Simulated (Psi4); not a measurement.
**BBrCl2 (bromodichloroborane) at CCSD(T)/cc-pVDZ**

Aim: the vertical singlet–triplet gap of BBrCl2 (bromodichloroborane) at CCSD(T)/cc-pVDZ, from 2 runs. 

The calculation is run with Psi4 1.11.

4 further runs of the same task are left out: 4 that didn't finish.

**1. The molecule**

BBrCl2 has 4 atoms, charge 0, and is taken as a singlet. As SMILES, `ClB(Cl)Br`. The shape is that of a PBE0-D4/def2-TZVP optimisation.

Bond lengths: Cl1–B2 1.735 Å, B2–Cl3 1.735 Å, B2–Br4 1.901 Å. Angles: Cl1–B2–Cl3 120.1°, Cl1–B2–Br4 119.9°, Cl3–B2–Br4 119.9°.

**2. A single-point energy at CCSD(T)/cc-pVDZ**

The input, run_ase.py:

```python
import numpy as np
from ase.calculators.psi4 import Psi4
from ase import Atoms

a = Atoms(['Cl', 'B', 'Cl', 'Br'], positions=[
    [0.582100, 0.666000, 1.510800],
    [0.037200, -0.038100, 0.022100],
    [0.444300, -1.679200, -0.365600],
    [-1.008100, 0.991100, -1.187600],
])
calc = Psi4(atoms=a, method='ccsd(t)', basis='cc-pVDZ', memory='1600MB', num_threads=1, charge=0, multiplicity=1, label='calc', reference='rhf')
calc.psi4.set_options({'puream': True, 'e_convergence': 1e-09, 'd_convergence': 1e-08, 'scf_type': 'pk', 'num_frozen_docc': 20})
a.calc = calc

print(f'energy: {a.get_potential_energy():.6f} eV')
```

Command:

```bash
$ python run_ase.py
```

calc.dat:

```text
[...]
  Running in c1 symmetry.
[...]
  Nuclear repulsion =  351.409229119585689
[...]
  Multiplicity = 1
[...]
  Nalpha       = 37
  Nbeta        = 37
[...]
    Number of basis functions: 77
[...]
   @RHF iter   1: -3516.07810840727871   -1.59281e+00   6.98670e-03 DIIS/ADIIS
[...]
   @RHF iter  11: -3516.19932344629387   -6.82121e-12   7.47342e-09 DIIS
[...]
    Orbital Energies [Eh]
    ---------------------
    Doubly Occupied:
       1A   -490.091452     2A   -104.858200     3A   -104.858182
       4A    -65.228260     5A    -58.584786     6A    -58.584126
       7A    -58.583860     8A    -10.587255     9A    -10.587223
      10A     -9.877037    11A     -8.054455    12A     -8.054435
      13A     -8.051896    14A     -8.051876    15A     -8.051442
      16A     -8.051423    17A     -7.778933    18A     -7.488616
      19A     -7.483064    20A     -7.481706    21A     -3.225053
      22A     -3.222499    23A     -3.220923    24A     -3.214706
      25A     -3.214625    26A     -1.172210    27A     -1.123144
      28A     -1.045314    29A     -0.697619    30A     -0.606136
      31A     -0.589056    32A     -0.546073    33A     -0.484120
      34A     -0.479797    35A     -0.478526    36A     -0.444172
[...]
  @RHF Final Energy: -3516.19932344629387
   => Energetics <=
    Nuclear Repulsion Energy =            351.4092291195856887
    One-Electron Energy =               -5586.0548911991745626
    Two-Electron Energy =                1718.4463386332949995
    Total Energy =                      -3516.1993234462938744
[...]
 Multipole Moments:
 ------------------------------------------------------------------------------------
     Multipole            Electronic (a.u.)      Nuclear  (a.u.)        Total (a.u.)
 ------------------------------------------------------------------------------------
 L = 1.  Multiply by 2.5417464519 to convert [e a0] to [Debye]
 Dipole X            :         -4.4779773            4.4863051            0.0083278
 Dipole Y            :          4.4085630           -4.4166878           -0.0081248
 Dipole Z            :         -5.1808581            5.1907745            0.0099165
 Magnitude           :                                                    0.0152873
[...]
      * MP2 total energy                      = -3516.679128195895373
[...]
      * CCSD total energy                     = -3516.709536407277028
[...]
      * CCSD(T) total energy                  = -3516.723475286617031
```

Standard output:

```text
energy: -95694.920027 eV
```

Run time: 28 s. Hardware: 1 thread of AMD EPYC 9R45 (Zen 5), shared host; peak memory 0.51 GiB.

**3. The triplet**

The input, run.py:

```python
import psi4

psi4.set_memory(1600000000)
psi4.set_num_threads(1)
psi4.set_output_file('output.dat', False)

molecule = psi4.geometry("""
0 3
Cl     1.10000958     1.25855760     2.85499823
B      0.07029781    -0.07199857     0.04176295
Cl     0.83960532    -3.17322811    -0.69088387
Br    -1.90503291     1.87290756    -2.24423875
units bohr
symmetry c1
""")

psi4.set_options({
    'basis': 'cc-pVDZ',
    'reference': 'uhf',
    'puream': True,
    'e_convergence': 1e-09,
    'd_convergence': 1e-06,
    'scf_type': 'pk',
    'num_frozen_docc': 20,
    'maxiter': 200,
    'damping_percentage': 30,
    'guess': 'sap',
})

energy_value, wavefunction = psi4.energy("ccsd(t)", molecule=molecule, return_wfn=True)
print(f'ccsd(t) energy: {energy_value:.10f} Eh')
```

Command:

```bash
$ python run.py
```

output.dat:

```text
[...]
  Running in c1 symmetry.
[...]
  Nuclear repulsion =  351.409228964059366
[...]
  Multiplicity = 3
[...]
  Nalpha       = 38
  Nbeta        = 36
[...]
    Number of basis functions: 77
[...]
   @UHF iter   1: -3514.40260826477106   -3.51440e+03   2.20008e-02 DIIS/ADIIS
[...]
   @UHF iter 115: -3515.99252091798007   -5.04770e-10   1.53076e-08 DIIS/DAMP=30%
[...]
   @S^2 Observed:                2.019812196E+00
[...]
    Orbital Energies [Eh]
    ---------------------
    Alpha Occupied:
       1A   -490.216620     2A   -104.811539     3A   -104.811536
       4A    -65.351286     5A    -58.713222     6A    -58.705854
       7A    -58.705826     8A    -10.539477     9A    -10.539452
      10A    -10.002405    11A     -8.006022    12A     -8.006017
      13A     -8.005408    14A     -8.005403    15A     -8.004596
      16A     -8.004591    17A     -7.659617    18A     -7.625525
      19A     -7.604695    20A     -7.600855    21A     -3.354024
      22A     -3.350750    23A     -3.345528    24A     -3.333477
      25A     -3.332768    26A     -1.185932    27A     -1.109343
      28A     -1.076983    29A     -0.710711    30A     -0.628544
      31A     -0.589388    32A     -0.582300    33A     -0.529054
      34A     -0.501481    35A     -0.462675    36A     -0.457501
[...]
  @UHF Final Energy: -3515.99252091798007
   => Energetics <=
    Nuclear Repulsion Energy =            351.4092289640593663
    One-Electron Energy =               -5583.8576594037785981
    Two-Electron Energy =                1716.4559095217391587
    Total Energy =                      -3515.9925209179800731
  UHF NO Occupations:
  HONO-2 :   36  A 1.9954067
  HONO-1 :   37  A 1.0000000
[...]
 Multipole Moments:
 ------------------------------------------------------------------------------------
     Multipole            Electronic (a.u.)      Nuclear  (a.u.)        Total (a.u.)
 ------------------------------------------------------------------------------------
 L = 1.  Multiply by 2.5417464519 to convert [e a0] to [Debye]
 Dipole X            :         -5.5922296            4.4863051           -1.1059245
 Dipole Y            :          5.5058538           -4.4166878            1.0891661
 Dipole Z            :         -6.4706739            5.1907745           -1.2798994
 Magnitude           :                                                    2.0118385
[...]
      * MP2 total energy                      = -3516.451893379866306
[...]
      * CCSD total energy                     = -3516.493301365135721
[...]
      * CCSD(T) total energy                     = -3516.507490346170471
```

On the terminal:

```text
ccsd(t) energy: -3516.5074903462 Eh
```

Run time: 60 s. Hardware: 1 thread of AMD EPYC 9R45 (Zen 5), shared host; peak memory 0.44 GiB.

**4. Outcome**

At CCSD(T)/cc-pVDZ, 20 core orbitals frozen:

| quantity | value |
| --- | --- |
| singlet: total energy | -3516.72348 Eh |
| singlet: HOMO energy (Hartree–Fock orbitals) | -11.67 eV |
| singlet: LUMO energy (Hartree–Fock orbitals) | 2.08 eV |
| singlet: HOMO–LUMO gap (Hartree–Fock orbitals) | 13.75 eV |
| singlet: correlation energy (20 core orbitals frozen) | -524.2 mEh |
| singlet: (T) correction | -13.94 mEh |
| singlet: T1 diagnostic | 0.010 |
| triplet: total energy | -3516.50749 Eh |
| triplet: HOMO energy (Hartree–Fock orbitals) (highest over α and β) | -6.03 eV |
| triplet: LUMO energy (Hartree–Fock orbitals) (lowest over α and β) | -3.51 eV |
| triplet: correlation energy (20 core orbitals frozen) | -515.0 mEh |
| triplet: (T) correction | -14.19 mEh |
| triplet: ⟨S²⟩ of the reference determinant | 2.020 |
| triplet: T1 diagnostic | 0.054 |
| vertical energy of the triplet above the singlet | 5.877 eV |

What this shows: At this shape the triplet lies 5.88 eV (136 kcal/mol) above the singlet. The triples (singlet) make up 2.7 % of the correlation energy. The T1 diagnostic (triplet) of 0.054 is above the customary mark for such species, so a single reference may not serve. The triples (triplet) make up 2.8 % of the correlation energy.
